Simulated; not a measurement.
# Ta3P4: a trial structure relaxed, part 2 of 3

The task: take a trial cell of Ta3P4 to zero force and stress.

DFT PBE, scalar-relativistic, plane waves, PAW. Earlier steps stand in the parts before.

## (3) Coarse relaxation

Input file input.yaml:

```yaml
crystal:
  lattice:
    - [0.0, 4.23089664, 4.23089664]
    - [4.23089664, 0.0, 4.23089664]
    - [4.23089664, 4.23089664, 0.0]
  atoms:
    - { symbol: Ta, position: [0.25, 0.25, 0.25] }
    - { symbol: Ta, position: [0.5, 0.5, 0.5] }
    - { symbol: Ta, position: [0.0, 0.0, 0.0] }
    - { symbol: P, position: [0.66365628, 0.66365628, 0.66365628] }
    - { symbol: P, position: [0.66365628, 0.66365628, 0.00903117] }
    - { symbol: P, position: [0.66365628, 0.00903117, 0.66365628] }
    - { symbol: P, position: [0.00903117, 0.66365628, 0.66365628] }
basis:
  ecutwfc: 420
kpoints:
  mp_grid: { grid: [4, 4, 4] }
hamiltonian:
  xc: pbe
scf:
  occupations: { method: gaussian, width: 0.1 }
  lower_state_search: "off"
output:
  forces: true
  stress: true
  eigenvalues: true
relax:
  adjacent_minimum: "off"
  f_tol: 0.04
  max_steps: 70
  cell: { stress_tol: 0.4 }
```

Command:

```console
$ dft run input.yaml --threads 1 --pin off --max-ram 2560MiB --backend cpu --events-out ev --progress --plain --runs-dir out
```

Log:

```text
Warning: RAYON_NUM_THREADS=1 ignored (pool sized by the plan → 1); use --threads N
Engine: dft, aarch64-unknown-linux-gnu
Pseudopotentials: kind: paw
Pseudopotential: Ta, paw, valence charge 13, recommended cutoff 420 eV (normal), Ta.paw
Pseudopotential: P, paw, valence charge 5, recommended cutoff 420 eV (normal), P.paw
Functional definition: PBE
  parameter kappa = 0.804
  parameter beta = 0.06672455060314922
  exchange = pbe_x(kappa = kappa, mu = beta*pi^2/3)
  correlation = pbe_c(beta = beta)
Crystal: 7 atoms, lattice volume = 151.470 Å³
Basis set: ecut = 420 eV, 2891 PW (Γ), exchange–correlation on 80×80×80 points (8 copies of the dense FFT grid, shifted against one another)
Bands: 37, of which v1, the nominal top of the filled ones, is band 30 counted from 1 (29 counted from 0)
Symmetry: 24 space group operations
Space group: F-43m (ITA 216), of the structure as read, at distance tolerance 5.3e-5 Å
k-points: 8 of 64 (time reversal used)
Non-local potential: Ta, projectors of the file, l = 0: 3, l = 1: 2, l = 2: 2, l = 3: 1
Non-local potential: P, projectors of the file, l = 0: 2, l = 1: 2, l = 2: 2
PAW form: soft (Blöchl's): semilocal exchange-correlation on the pseudo side does not see the compensation charge
PAW one-centre angular grid: Ta, 590 points (default); XC on 64 Gauss nodes
PAW one-centre angular grid: P, 110 points (default); XC on 64 Gauss nodes
Initial density: superposition of atomic densities (neutral atoms: chi_scale 0, normalization atom), corrected by the library's trained network
Initial wavefunctions: pseudopotential atomic-orbital guess
Functional: x = pbe(κ = 0.804, μ = 0.2195149727645171), c = pbe(β = 0.06672455060314922)
SCF iter   1: F=—  HF=-32808.249163 eV  |F-HF|=—  |Δ(HF+E_count)|=         —  Δρ=9.84e-3  dr2=2.30e-1  ethr=1.77e-3  ⟨swp⟩=8.9  Hψ=1611  notcnv=0
preconditioner: auto → Kerker (q_TF=auto, 2.332 Å⁻¹)  [metal: Δε(μ)=0.033 eV  Ē_g=5.215 eV  σ=0.100 eV  W_gap=0.18  n_scr=26 (ndim 8)  ℏωp=17.3 eV  f_vac=0.000  D(μ)=5.08/eV (n_scr^D=26)]
SCF iter   2: F=—  HF=-32808.232387 eV  |F-HF|=—  |Δ(HF+E_count)|=   1.68e-2  Δρ=5.52e-3  dr2=6.15e-2  ethr=3.90e-4  ⟨swp⟩=1.9  Hψ=440  notcnv=0  defer=1
SCF iter   3: F=—  HF=-32808.226471 eV  |F-HF|=—  |Δ(HF+E_count)|=   5.92e-3  Δρ=8.04e-4  dr2=1.62e-3  ethr=1.04e-4  ⟨swp⟩=2.1  Hψ=394  notcnv=0  defer=1
SCF iter   4: F=—  HF=-32808.226421 eV  |F-HF|=—  |Δ(HF+E_count)|=   4.99e-5  Δρ=4.16e-4  dr2=4.41e-4  ethr=2.74e-6  ⟨swp⟩=3.1  Hψ=472  notcnv=0  defer=1
SCF iter   5: F=—  HF=-32808.226409 eV  |F-HF|=—  |Δ(HF+E_count)|=   1.18e-5  Δρ=8.94e-5  dr2=1.23e-5  ethr=7.48e-7  ⟨swp⟩=2.2  Hψ=381  notcnv=0  defer=1
SCF iter   6: F=—  HF=-32808.226406 eV  |F-HF|=—  |Δ(HF+E_count)|=   2.92e-6  Δρ=2.02e-5  dr2=1.08e-6  ethr=2.09e-8  ⟨swp⟩=2.5  Hψ=530  notcnv=0  defer=4
SCF iter   7: F=-32808.226406 eV  HF=-32808.226406 eV  |F-HF|=3.30e-9  |Δ(HF+E_count)|=   6.01e-8  Δρ=4.40e-6  dr2=2.97e-8  ethr=1.69e-10  ⟨swp⟩=13.6  Hψ=1634  notcnv=0
SCF 1 converged in 7 iterations: F = -32808.226406 eV  dr2 = 2.97e-8
relax step   1: F+E_penalty+E_count = -32808.22640602 eV  Δ(F+E_penalty+E_count) = +0.000e0 eV  max|allowed force component| = 3.517e0 eV/Å  Δτ_max = 0.0000 Å  P = -2.795 GPa  Ω = 151.470 Å³  (7 SCF iters, dr2 threshold 1.00e-7 eV, accepted)
Crystal: 7 atoms, lattice volume = 133.832 Å³
Basis set: ecut = 420 eV, 2685 PW (Γ), exchange–correlation on 80×80×80 points (8 copies of the dense FFT grid, shifted against one another)
Initial density: handed on by an earlier stage of this run
Initial wavefunctions: those handed on with the density
SCF iter   1: F=—  HF=-32810.056304 eV  |F-HF|=—  |Δ(HF+E_count)|=         —  Δρ=2.91e-2  dr2=4.14e0  ethr=3.10e-3  ⟨swp⟩=10.9  Hψ=1463  notcnv=0
preconditioner: auto → Resta (q_TF=auto, 2.380 Å⁻¹)  ε∞=10.0  [insulator: Δε(μ)=0.212 eV  Ē_g=6.316 eV  σ=0.100 eV  W_gap=0.84  n_scr=26 (ndim 8)  ℏωp=19.0 eV  f_vac=0.000  D(μ)=4.17/eV (n_scr^D=26)  ε∞_Penn≈10.0]
SCF iter   2: F=—  HF=-32809.606233 eV  |F-HF|=—  |Δ(HF+E_count)|=   4.50e-1  Δρ=1.11e-2  dr2=5.74e-1  ethr=3.10e-3  ⟨swp⟩=2.8  Hψ=448  notcnv=0  defer=8
SCF iter   3: F=—  HF=-32809.535840 eV  |F-HF|=—  |Δ(HF+E_count)|=   7.04e-2  Δρ=1.94e-3  dr2=5.37e-3  ethr=9.73e-4  ⟨swp⟩=2.6  Hψ=432  notcnv=0  defer=11
SCF iter   4: F=—  HF=-32809.535038 eV  |F-HF|=—  |Δ(HF+E_count)|=   8.02e-4  Δρ=6.12e-4  dr2=7.93e-4  ethr=9.11e-6  ⟨swp⟩=2.6  Hψ=456  notcnv=0  defer=11
SCF iter   5: F=—  HF=-32809.535036 eV  |F-HF|=—  |Δ(HF+E_count)|=   1.69e-6  Δρ=1.31e-4  dr2=4.33e-5  ethr=1.34e-6  ⟨swp⟩=2.0  Hψ=363  notcnv=0  defer=11
SCF iter   6: F=—  HF=-32809.535049 eV  |F-HF|=—  |Δ(HF+E_count)|=   1.34e-5  Δρ=3.65e-5  dr2=2.87e-6  ethr=7.35e-8  ⟨swp⟩=2.8  Hψ=501  notcnv=0  defer=12
SCF iter   7: F=-32809.535049 eV  HF=-32809.535049 eV  |F-HF|=9.96e-8  |Δ(HF+E_count)|=   1.14e-7  Δρ=8.18e-6  dr2=1.46e-7  ethr=1.19e-9  ⟨swp⟩=13.8  Hψ=1583  notcnv=0
SCF 2 converged in 7 iterations: F = -32809.535049 eV  dr2 = 1.46e-7
relax step   2: F+E_penalty+E_count = -32809.53504912 eV  Δ(F+E_penalty+E_count) = -1.309e0 eV  max|allowed force component| = 1.292e-1 eV/Å  Δτ_max = 0.1056 Å  P = +5.593 GPa  Ω = 133.832 Å³  energy of the carried Pulay correction = +3.872e-3 eV  (7 SCF iters, dr2 threshold 7.00e-7 eV, accepted)
Crystal: 7 atoms, lattice volume = 140.094 Å³
Basis set: ecut = 420 eV, 2733 PW (Γ), exchange–correlation on 80×80×80 points (8 copies of the dense FFT grid, shifted against one another)
iter 1 solved again at ethr=5.62e-4 eV; its pass at ethr=3.10e-3 eV (dr2=3.32e-1 eV) is discarded
SCF iter   1: F=—  HF=-32809.674392 eV  |F-HF|=—  |Δ(HF+E_count)|=         —  Δρ=7.53e-3  dr2=3.14e-1  ethr=5.62e-4  ⟨swp⟩=1.9  Hψ=1716  notcnv=0
preconditioner: auto → Kerker (q_TF=auto, 2.362 Å⁻¹)  [metal: Δε(μ)=0.014 eV  Ē_g=6.056 eV  σ=0.100 eV  W_gap=0.08  n_scr=26 (ndim 8)  ℏωp=18.6 eV  f_vac=0.000  D(μ)=5.75/eV (n_scr^D=58)]
SCF iter   2: F=—  HF=-32809.644950 eV  |F-HF|=—  |Δ(HF+E_count)|=   2.94e-2  Δρ=3.35e-3  dr2=6.20e-2  ethr=5.33e-4  ⟨swp⟩=1.9  Hψ=363  notcnv=0
SCF iter   3: F=—  HF=-32809.637694 eV  |F-HF|=—  |Δ(HF+E_count)|=   7.26e-3  Δρ=5.12e-4  dr2=4.04e-4  ethr=1.05e-4  ⟨swp⟩=2.0  Hψ=392  notcnv=0
SCF iter   4: F=—  HF=-32809.637665 eV  |F-HF|=—  |Δ(HF+E_count)|=   2.85e-5  Δρ=1.11e-4  dr2=1.94e-5  ethr=6.86e-7  ⟨swp⟩=3.0  Hψ=512  notcnv=0
SCF iter   5: F=—  HF=-32809.637667 eV  |F-HF|=—  |Δ(HF+E_count)|=   1.77e-6  Δρ=2.64e-5  dr2=1.17e-6  ethr=3.30e-8  ⟨swp⟩=2.2  Hψ=438  notcnv=0
SCF iter   6: F=-32809.637667 eV  HF=-32809.637667 eV  |F-HF|=4.12e-8  |Δ(HF+E_count)|=   6.48e-8  Δρ=4.98e-6  dr2=6.58e-8  ethr=1.19e-9  ⟨swp⟩=10.0  Hψ=1429  notcnv=0
SCF 3 converged in 6 iterations: F = -32809.637667 eV  dr2 = 6.58e-8
relax step   3: F+E_penalty+E_count = -32809.63766692 eV  Δ(F+E_penalty+E_count) = -1.026e-1 eV  max|allowed force component| = 3.201e-1 eV/Å  Δτ_max = 0.0071 Å  P = +0.484 GPa  Ω = 140.094 Å³  energy of the carried Pulay correction = +2.444e-3 eV  (6 SCF iters, dr2 threshold 7.00e-7 eV, accepted)
Crystal: 7 atoms, lattice volume = 140.536 Å³
iter 1 solved again at ethr=7.84e-6 eV; its pass at ethr=3.10e-3 eV (dr2=4.63e-3 eV) is discarded
SCF iter   1: F=—  HF=-32809.648972 eV  |F-HF|=—  |Δ(HF+E_count)|=         —  Δρ=1.13e-3  dr2=5.05e-3  ethr=7.84e-6  ⟨swp⟩=2.9  Hψ=1488  notcnv=0
preconditioner: auto → Kerker (q_TF=auto, 2.361 Å⁻¹)  [metal: Δε(μ)=0.080 eV  Ē_g=6.030 eV  σ=0.100 eV  W_gap=0.43  n_scr=26 (ndim 8)  ℏωp=18.5 eV  f_vac=0.000  D(μ)=4.95/eV (n_scr^D=26)]
SCF iter   2: F=—  HF=-32809.648332 eV  |F-HF|=—  |Δ(HF+E_count)|=   6.40e-4  Δρ=5.29e-4  dr2=9.16e-4  ethr=7.84e-6  ⟨swp⟩=2.0  Hψ=340  notcnv=0
SCF iter   3: F=—  HF=-32809.648181 eV  |F-HF|=—  |Δ(HF+E_count)|=   1.51e-4  Δρ=8.50e-5  dr2=8.11e-6  ethr=1.55e-6  ⟨swp⟩=2.0  Hψ=407  notcnv=0
SCF iter   4: F=—  HF=-32809.648177 eV  |F-HF|=—  |Δ(HF+E_count)|=   3.86e-6  Δρ=2.62e-5  dr2=1.71e-6  ethr=1.37e-8  ⟨swp⟩=3.0  Hψ=515  notcnv=0
iter 5 did not close the SCF: its close was put off for the readings that it lacked (scf_convergence_deferred on its scf_iter line)
SCF iter   5: F=-32809.648177 eV  HF=-32809.648177 eV  |F-HF|=2.37e-7  |Δ(HF+E_count)|=   6.60e-8  Δρ=7.80e-6  dr2=2.78e-7  ethr=2.90e-9  ⟨swp⟩=2.0  Hψ=406  notcnv=0
SCF iter   6: F=-32809.648177 eV  HF=-32809.648177 eV  |F-HF|=1.81e-8  |Δ(HF+E_count)|=   2.78e-8  Δρ=2.19e-6  dr2=2.10e-8  ethr=4.71e-10  ⟨swp⟩=5.5  Hψ=1387  notcnv=0
SCF 4 converged in 6 iterations: F = -32809.648177 eV  dr2 = 2.10e-8
relax step   4: F+E_penalty+E_count = -32809.64817674 eV  Δ(F+E_penalty+E_count) = -1.051e-2 eV  max|allowed force component| = 6.673e-2 eV/Å  Δτ_max = 0.0075 Å  P = +0.101 GPa  Ω = 140.536 Å³  energy of the carried Pulay correction = +2.345e-3 eV  (6 SCF iters, dr2 threshold 7.00e-7 eV, accepted)
Crystal: 7 atoms, lattice volume = 140.661 Å³
iter 1 solved again at ethr=5.83e-7 eV; its pass at ethr=3.10e-3 eV (dr2=3.44e-4 eV) is discarded
SCF iter   1: F=—  HF=-32809.648708 eV  |F-HF|=—  |Δ(HF+E_count)|=         —  Δρ=3.07e-4  dr2=3.74e-4  ethr=5.83e-7  ⟨swp⟩=2.9  Hψ=1517  notcnv=0
preconditioner: auto → Kerker (q_TF=auto, 2.361 Å⁻¹)  [metal: Δε(μ)=0.080 eV  Ē_g=6.024 eV  σ=0.100 eV  W_gap=0.43  n_scr=26 (ndim 8)  ℏωp=18.5 eV  f_vac=0.000  D(μ)=5.01/eV (n_scr^D=50)]
SCF iter   2: F=—  HF=-32809.648662 eV  |F-HF|=—  |Δ(HF+E_count)|=   4.56e-5  Δρ=1.46e-4  dr2=7.03e-5  ethr=5.83e-7  ⟨swp⟩=2.0  Hψ=336  notcnv=0
SCF iter   3: F=—  HF=-32809.648649 eV  |F-HF|=—  |Δ(HF+E_count)|=   1.26e-5  Δρ=2.29e-5  dr2=6.25e-7  ethr=1.19e-7  ⟨swp⟩=2.0  Hψ=411  notcnv=0
iter 4 did not close the SCF: its close was put off for the readings that it lacked (scf_convergence_deferred on its scf_iter line)
SCF iter   4: F=-32809.648649 eV  HF=-32809.648649 eV  |F-HF|=1.06e-7  |Δ(HF+E_count)|=   7.60e-8  Δρ=7.74e-6  dr2=1.57e-7  ethr=1.06e-9  ⟨swp⟩=3.0  Hψ=530  notcnv=0
iter 5 did not close the SCF: its close was put off for the readings that it lacked (scf_convergence_deferred on its scf_iter line)
SCF iter   5: F=-32809.648649 eV  HF=-32809.648649 eV  |F-HF|=1.89e-8  |Δ(HF+E_count)|=   9.10e-9  Δρ=2.23e-6  dr2=2.22e-8  ethr=2.67e-10  ⟨swp⟩=2.1  Hψ=435  notcnv=0
SCF iter   6: F=-32809.648649 eV  HF=-32809.648649 eV  |F-HF|=1.56e-9  |Δ(HF+E_count)|=   2.44e-9  Δρ=6.37e-7  dr2=1.82e-9  ethr=3.76e-11  ⟨swp⟩=3.8  Hψ=1170  notcnv=0
SCF 5 converged in 6 iterations: F = -32809.648649 eV  dr2 = 1.82e-9
relax step   5: F+E_penalty+E_count = -32809.64864940 eV  Δ(F+E_penalty+E_count) = -4.727e-4 eV  max|allowed force component| = 1.873e-3 eV/Å  Δτ_max = 0.0021 Å  P = +0.001 GPa  Ω = 140.661 Å³  energy of the carried Pulay correction = +2.317e-3 eV  (6 SCF iters, dr2 threshold 2.78e-7 eV, accepted)
Initial wavefunctions: pseudopotential atomic-orbital guess (no wavefunctions were taken with the density)
iter 1 solved again at ethr=5.10e-7 eV; its pass at ethr=3.10e-3 eV (dr2=3.01e-4 eV) is discarded
SCF iter   1: F=—  HF=-32809.647141 eV  |F-HF|=—  |Δ(HF+E_count)|=         —  Δρ=7.40e-5  dr2=8.32e-7  ethr=5.10e-7  ⟨swp⟩=4.4  Hψ=2462  notcnv=0
preconditioner: auto → Kerker (q_TF=auto, 2.361 Å⁻¹)  [metal: Δε(μ)=0.078 eV  Ē_g=6.024 eV  σ=0.100 eV  W_gap=0.42  n_scr=26 (ndim 8)  ℏωp=18.5 eV  f_vac=0.000  D(μ)=5.03/eV (n_scr^D=50)]
SCF iter   2: F=—  HF=-32809.647151 eV  |F-HF|=—  |Δ(HF+E_count)|=   9.87e-6  Δρ=3.87e-5  dr2=2.34e-7  ethr=1.41e-9  ⟨swp⟩=3.1  Hψ=613  notcnv=0
iter 3 did not close the SCF: its close was put off for the readings that it lacked (scf_convergence_deferred on its scf_iter line)
SCF iter   3: F=-32809.647152 eV  HF=-32809.647152 eV  |F-HF|=1.35e-9  |Δ(HF+E_count)|=   5.68e-7  Δρ=1.99e-6  dr2=3.76e-9  ethr=3.97e-10  ⟨swp⟩=2.0  Hψ=520  notcnv=0
iter 4 did not close the SCF: its close was put off for the readings that it lacked (scf_convergence_deferred on its scf_iter line)
SCF iter   4: F=-32809.647152 eV  HF=-32809.647152 eV  |F-HF|=2.18e-10  |Δ(HF+E_count)|=  6.48e-10  Δρ=6.18e-7  dr2=4.23e-10  ethr=6.37e-12  ⟨swp⟩=2.1  Hψ=407  notcnv=0
iter 5 did not close the SCF: its close was put off for the readings that it lacked (scf_convergence_deferred on its scf_iter line)
SCF iter   5: F=-32809.647152 eV  HF=-32809.647152 eV  |F-HF|=0.00e0  |Δ(HF+E_count)|=  3.64e-11  Δρ=8.61e-8  dr2=1.19e-11  ethr=1.00e-12  ⟨swp⟩=2.0  Hψ=437  notcnv=0
SCF iter   6: F=-32809.647152 eV  HF=-32809.647152 eV  |F-HF|=7.28e-12  |Δ(HF+E_count)|=  7.28e-12  Δρ=2.40e-8  dr2=1.08e-12  ethr=1.00e-12  ⟨swp⟩=3.5  Hψ=889  notcnv=0
SCF 6 converged in 6 iterations: F = -32809.647152 eV  dr2 = 1.08e-12
relax step   6: F+E_penalty+E_count = -32809.64715181 eV  Δ(F+E_penalty+E_count) = +1.498e-3 eV  max|allowed force component| = 1.723e-3 eV/Å  Δτ_max = 0.0000 Å  P = -0.020 GPa  Ω = 140.661 Å³  stress off target by 1.97e-2 GPa  SCF on the basis re-selected at this cell (its energy is not comparable with the rows above)  (6 SCF iters)
basis re-selected at this cell: Δ(F+E_penalty+E_count) = +1.498e-3 eV, ΔP = -0.020 GPa vs the last step (what re-selecting the basis moved, of the pressure what is left beyond the Pulay correction that the steps carried, after the strain that the cell walked since its last selection, with what the two solves' SCF thresholds leave and, on support functions, any second-order correction that the steps lacked; it is no measure of the basis error at this ecutwfc). This SCF's stress stands 1.97e-2 GPa from its target on what of the cell is left free (relax.cell.stress_tol is 4.00e-1 GPa) and its largest allowed force component is 1.72e-3 eV/Å (relax.f_tol is 4.00e-2 eV/Å): within both
SCF converged after 6 iterations
Free energy (F): -32809.647152 eV
Harris-Foulkes:  -32809.647152 eV  (|F-HF|=7.28e-12)
Internal energy: -32809.621984 eV  (E = F + TS)
E sigma→0 (E₀):  -32809.634568 eV
Entropy (-TS):   -0.025168 eV (-3.595 meV/atom)
Fermi energy:    11.636342 eV
--- Per-component energies (eV) ---
  E_band       = -543.103055
  E_kinetic    = 1379.290203
  E_local      = -2796.027233  (includes V_loc(G=0)·N_el)
  E_nonlocal   = 177.845652
  E_hartree    = 955.871454
  E_xc         = -897.273104
  E_vxc        = -849.812007  (∫ρ·V_xc dr)
  E_paw        = -27465.494378  (= ΣΔE_a)
  E_vpaw       = -366.143034  (= ΣTr[D̂ρ^β])
  E_aug_tail   = 0.000466  (compensation charges beyond the density's cutoff)
  E_ewald      = -4163.835042
  E_smearing   = -0.025168  (= −TS)
  E_closure    = 0.000000  (closes the sum)
  Σ components = -32809.647152   (vs F -32809.647152, Δ=0.00e0)
--- Forces (eV/Å), atoms counted from 1 ---
  atom   1  Ta     0.00000000     0.00000000    -0.00000000
  atom   2  Ta     0.00000000    -0.00000000    -0.00000000
  atom   3  Ta     0.00000000    -0.00000000    -0.00000000
  atom   4  P      0.00172341     0.00172341     0.00172341
  atom   5  P     -0.00172341    -0.00172341     0.00172341
  atom   6  P     -0.00172341     0.00172341    -0.00172341
  atom   7  P      0.00172341    -0.00172341    -0.00172341
  max |Σ_I F_I| component: 5.36e-16 eV/Å
--- Stress (GPa, compression-positive) ---
       -0.019704       0.000000      -0.000000
        0.000000      -0.019704      -0.000000
        0.000000      -0.000000      -0.019704
  P = ⅓ Tr σ = -0.0197 GPa (-0.197 kbar)
--- Band table (eV; the first three rows and the last of 8) ---
  k-point 0: bands = ["-57.7715", "-57.6924", "-55.8755", "-24.1375", "-24.1375", "-24.1375", "-24.0327", "-24.0327", "-24.0327", "-22.6614", "-22.6614", "-22.6614", "-5.2720", "1.2739", "1.2739", "1.2739", "3.3217", "6.4349", "6.4349", "6.4349", "6.5760", "6.5760", "9.5480", "9.9970", "9.9970", "9.9970", "11.1565", "11.1565", "11.1565", "12.5014", "12.5014", "12.6065", "12.6065", "13.2519", "13.2519", "13.5071", "13.5071"]
  k-point 1: bands = ["-57.7715", "-57.6924", "-55.8755", "-24.1382", "-24.1382", "-24.1371", "-24.0332", "-24.0320", "-24.0320", "-22.6618", "-22.6614", "-22.6614", "-5.2135", "0.8206", "1.2640", "1.2640", "4.0676", "6.0054", "6.4398", "6.4398", "6.8712", "6.8712", "9.0458", "9.6674", "9.6674", "10.4211", "11.0260", "11.0260", "11.6028", "11.9545", "11.9545", "12.1660", "12.3508", "12.3508", "12.8830", "12.8830", "13.0889"]
  k-point 2: bands = ["-57.7715", "-57.6924", "-55.8755", "-24.1388", "-24.1388", "-24.1366", "-24.0338", "-24.0314", "-24.0314", "-22.6622", "-22.6614", "-22.6614", "-5.1532", "0.5061", "1.2544", "1.2544", "4.5737", "5.9392", "6.4701", "6.4701", "7.2463", "7.2463", "8.7370", "9.1193", "9.1193", "9.6511", "10.9793", "10.9793", "11.8742", "11.8742", "12.1357", "12.1357", "12.2943", "12.6035", "12.6035", "12.7625", "12.9372"]
  k-point 7: bands = ["-57.7715", "-57.6924", "-55.8755", "-24.1406", "-24.1403", "-24.1339", "-24.0368", "-24.0300", "-24.0296", "-22.6620", "-22.6617", "-22.6613", "-5.1185", "0.4722", "1.1376", "1.2260", "5.3985", "5.7825", "5.8997", "6.0767", "7.0004", "7.6127", "8.7972", "9.1816", "9.9895", "10.0887", "10.7742", "10.8412", "11.1022", "11.5669", "11.8605", "12.0326", "12.1018", "12.5482", "12.8284", "12.8412", "13.1383"]
--- Relaxed structure (5 steps of the walk, 5 accepted, 1 SCFs on fresh bases) ---
  F+E_penalty+E_count = -32809.64715181 eV   max|allowed force component| = 1.723e-3 eV/Å   (the final SCF, on the basis selected at the relaxed cell)
  cell:  # Å, volume = 140.6610 Å³
    - [7.327965878789152e-32, 4.127761248468273, 4.127761248468273]
    - [4.127761248468273, 1.266451126026936e-32, 4.127761248468273]
    - [4.127761248468273, 4.127761248468273, -2.740740505415011e-32]
  atoms:
    - { symbol: Ta, position: [0.24999999999999992, 0.24999999999999992, 0.24999999999999992] }
    - { symbol: Ta, position: [0.49999999999999983, 0.49999999999999983, 0.49999999999999983] }
    - { symbol: Ta, position: [-1.219057314401114e-18, 8.82260342553305e-19, 1.8303953979708885e-20] }
    - { symbol: P, position: [0.656277937701391, 0.656277937701391, 0.656277937701391] }
    - { symbol: P, position: [0.656277937701391, 0.656277937701391, 0.031166186895827397] }
    - { symbol: P, position: [0.656277937701391, 0.031166186895827397, 0.656277937701391] }
    - { symbol: P, position: [0.031166186895827397, 0.656277937701391, 0.656277937701391] }
```

It took 29 s on 1 thread of Arm Neoverse V1, shared host; peak memory 0.35 GiB.

Step by step:

| step | E - E(step 1) (eV/cell) | largest force component (eV/Å) | pressure (GPa) | volume (Å³) |
| --- | --- | --- | --- | --- |
| 1 | 0.0000 | 3.5173 | -2.80 | 151.47 |
| 2 | -1.3086 | 0.1292 | 5.59 | 133.83 |
| 3 | -1.4113 | 0.3201 | 0.48 | 140.09 |
| 4 | -1.4218 | 0.0667 | 0.10 | 140.54 |
| 5 | -1.4222 | 0.0019 | 0.00 | 140.66 |
| 6 | -1.4207 | 0.0017 | -0.02 | 140.66 |

Step 1 is the start. Step 6 repeats the geometry before it on a plane-wave basis chosen anew for that cell, so its energy need not be comparable with the rows above.

Lengths and angles in the start's conventional setting:

|  | before | after | change |
| --- | --- | --- | --- |
| a (Å) | 8.462 | 8.256 | -2.4 % |
| b (Å) | 8.462 | 8.256 | -2.4 % |
| c (Å) | 8.462 | 8.256 | -2.4 % |
| volume (Å³/atom) | 21.64 | 20.09 | -7.1 % |
| shortest distance (Å) | 2.067 | 2.188 | +5.9 % |
| space group (0.01 Å) | F-43m | F-43m | same |

Forces and stress were held to the start's 24 operations: a distortion of lower symmetry was not tested.

(Continued in part 3 of 3.)
